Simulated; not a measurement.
# MnCd: the cost of one run

Computed with an electronic-structure code (DFT PBE, scalar-relativistic, plane waves, PAW, unless a step's input says otherwise).

## (1) Starting point

Symmetry: P4/mmm, No. 123, tetragonal system. Conventional cell: a = 3.088 Å, b = 3.088 Å, c = 4.048 Å, α = 90.00°, β = 90.00°, γ = 90.00°. Mn (site symmetry 4/mmm) has 8 Cd at 2.98 Å and 4 Mn at 3.09 Å as nearest neighbours. Cd (site symmetry 4/mmm) is surrounded by 8 Mn at 2.98 Å and 4 Cd at 3.09 Å.

Coordinates:

```cif
data_structure
_symmetry_space_group_name_H-M 'P4/mmm'
_symmetry_Int_Tables_number 123
_cell_length_a 3.0882
_cell_length_b 3.0882
_cell_length_c 4.0478
_cell_angle_alpha 90.000
_cell_angle_beta 90.000
_cell_angle_gamma 90.000
_cell_volume 38.60
loop_
_atom_site_label
_atom_site_type_symbol
_atom_site_symmetry_multiplicity
_atom_site_Wyckoff_symbol
_atom_site_fract_x
_atom_site_fract_y
_atom_site_fract_z
_atom_site_occupancy
Mn1 Mn 1 d 0.50000 0.50000 0.50000 1
Cd1 Cd 1 a 0.00000 0.00000 0.00000 1
```

(A quick probe on a coarse mesh, which set the mesh and smearing, is not shown.)

## (3) Coarse relaxation

Contents of input.yaml:

```yaml
crystal:
  lattice:
    - [3.0882031827, 0.0, 0.0]
    - [0.0, 3.0882031827, 0.0]
    - [0.0, 0.0, 4.0477520287]
  atoms:
    - { symbol: Mn, position: [0.5, 0.5, 0.5], spin: 4.34 }
    - { symbol: Cd, position: [0.0, 0.0, 0.0] }
basis:
  ecutwfc: 420
kpoints:
  mp_grid: { grid: [6, 6, 4] }
hamiltonian:
  xc: pbe
scf:
  occupations: { method: gaussian, width: 0.1 }
  lower_state_search: "off"
output:
  forces: true
  stress: true
  eigenvalues: true
  populations: true
magnetization:
  spin_polarized: true
relax:
  adjacent_minimum: "off"
  f_tol: 0.04
  max_steps: 70
  cell: { stress_tol: 0.4 }
```

Launch:

```
$ dft run input.yaml --threads 1 --pin off --max-ram 2560MiB --backend cpu --events-out ev --progress --plain --runs-dir out
```

Q: Estimate wall time and peak memory on 1 thread of Intel Xeon at 2.70GHz, shared host.

About 26 s, with a peak of 0.38 GiB.
